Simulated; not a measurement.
# FHZn: rigid scan of one bond length

How does the energy of FHZn change as one bond is stretched? A script is to give a rigid scan of one bond length; the system is FHZn.

Computed with the Python package of the program. Level of theory: MP2/def2-SVP.

### Step 1. Starting point

Bond lengths: F1–Zn2 1.666 Å, Zn2–H3 1.446 Å. Angles: F1–Zn2–H3 179.8°.

The script holds or builds the structure itself.

### Step 2. The code

scan_fhzn.py reads:

```python
# -*- coding: utf-8 -*-
"""Stretching a bond of FHZn, the rest held rigid."""

import dft as az
from ase import Atoms
import numpy as np

atoms = Atoms(["F", "Zn", "H"], positions=[
    (-1.26977, 0.74323, -0.61062),
    (0.05923, -0.03233, 0.02875),
    (1.21054, -0.7109, 0.58187),
])
mol = az.Crystal.molecule_from_ase(atoms)

symbols = [site.symbol for site in mol.cartesian_sites]
start = np.array([site.position_ang for site in mol.cartesian_sites])
axis = (start[0] - start[1]) / np.linalg.norm(start[0] - start[1])
moving = [0]
lengths, energies = [1.466, 1.533, 1.6, 1.666, 1.733, 1.8, 1.866, 1.966], []
for length in lengths:
    xyz = start.copy()
    xyz[moving] += (length - np.linalg.norm(start[0] - start[1])) * axis
    point = az.Crystal.molecule()
    for symbol, place in zip(symbols, xyz):
        point = point.atom(symbol, place.tolist())
    calculation = (
        point.calculation()
        .basis(gaussian="def2-SVP")
        .correlation("mp2")
    )
    summary = calculation.run(threads=1).report
    energies.append(summary["free_energy_ev"])
    print(f"r = {length:6.3f} A  E = {energies[-1]:.5f} eV  <S^2> = {abs(summary['mean_field']['state']['spin_squared']):.3f}")

# quartic fit about the minimum
fit = np.polynomial.Polynomial.fit(lengths, np.array(energies) - min(energies), 4).convert()
roots = [r.real for r in fit.deriv().roots() if abs(r.imag) < 1e-9 and fit.deriv(2)(r.real) > 0]
r_e = min(roots, key=lambda r: abs(r - lengths[int(np.argmin(energies))]))
print(f"minimum of the fit at {r_e:.4f} A, force constant {fit.deriv(2)(r_e):.2f} eV/A^2")
```

### Step 3. Launch

Launch:

```sh
$ python scan_fhzn.py
```

The log of the run:

```text
r =  1.466 A  E = -51103.14452 eV  <S^2> = 0.000
r =  1.533 A  E = -51104.00997 eV  <S^2> = 0.000
r =  1.600 A  E = -51104.53439 eV  <S^2> = 0.000
r =  1.666 A  E = -51104.81054 eV  <S^2> = 0.000
r =  1.733 A  E = -51104.91374 eV  <S^2> = 0.000
r =  1.800 A  E = -51104.88795 eV  <S^2> = 0.000
r =  1.866 A  E = -51104.77239 eV  <S^2> = 0.000
r =  1.966 A  E = -51104.48423 eV  <S^2> = 0.000
minimum of the fit at 1.7495 A, force constant 25.55 eV/A^2
```

It took 2.4 s on 1 thread of Arm Neoverse V2, shared host; peak memory 0.16 GiB.

### Step 4. Run by run

From the records of these 8 runs:

```
run  distance (Å)  energy from run 5 (eV)  iterations in all  CPU time (s)
  1          1.47                  1.7692                 16          0.25
  2          1.53                  0.9038                 16          0.24
  3          1.60                  0.3794                 16          0.24
  4          1.67                  0.1032                 16          0.25
  5          1.73                  0.0000                 16          0.24
  6          1.80                  0.0258                 16          0.25
  7          1.87                  0.1414                 16          0.24
  8          1.97                  0.4295                 16          0.25
```

### Step 5. Summary of results

| quantity | value |
| --- | --- |
| bond length at the fit's minimum | 1.7495 Å |
| runs compared | 8 |
| range of energy | 1.769 eV |
| lowest point, distance (Å) | 1.73 |

The lowest point, at 1.73, lies inside the range. The ends stand 1.77 and 0.43 eV above it. The distance scanned is the script's pair 1, 0. Caveats:
- The rest of the molecule is held rigid at a force-field or estimated start geometry, and the basis set is modest; single-reference methods fail as a bond breaks.
- The orbitals are restricted, so S² is zero by construction.
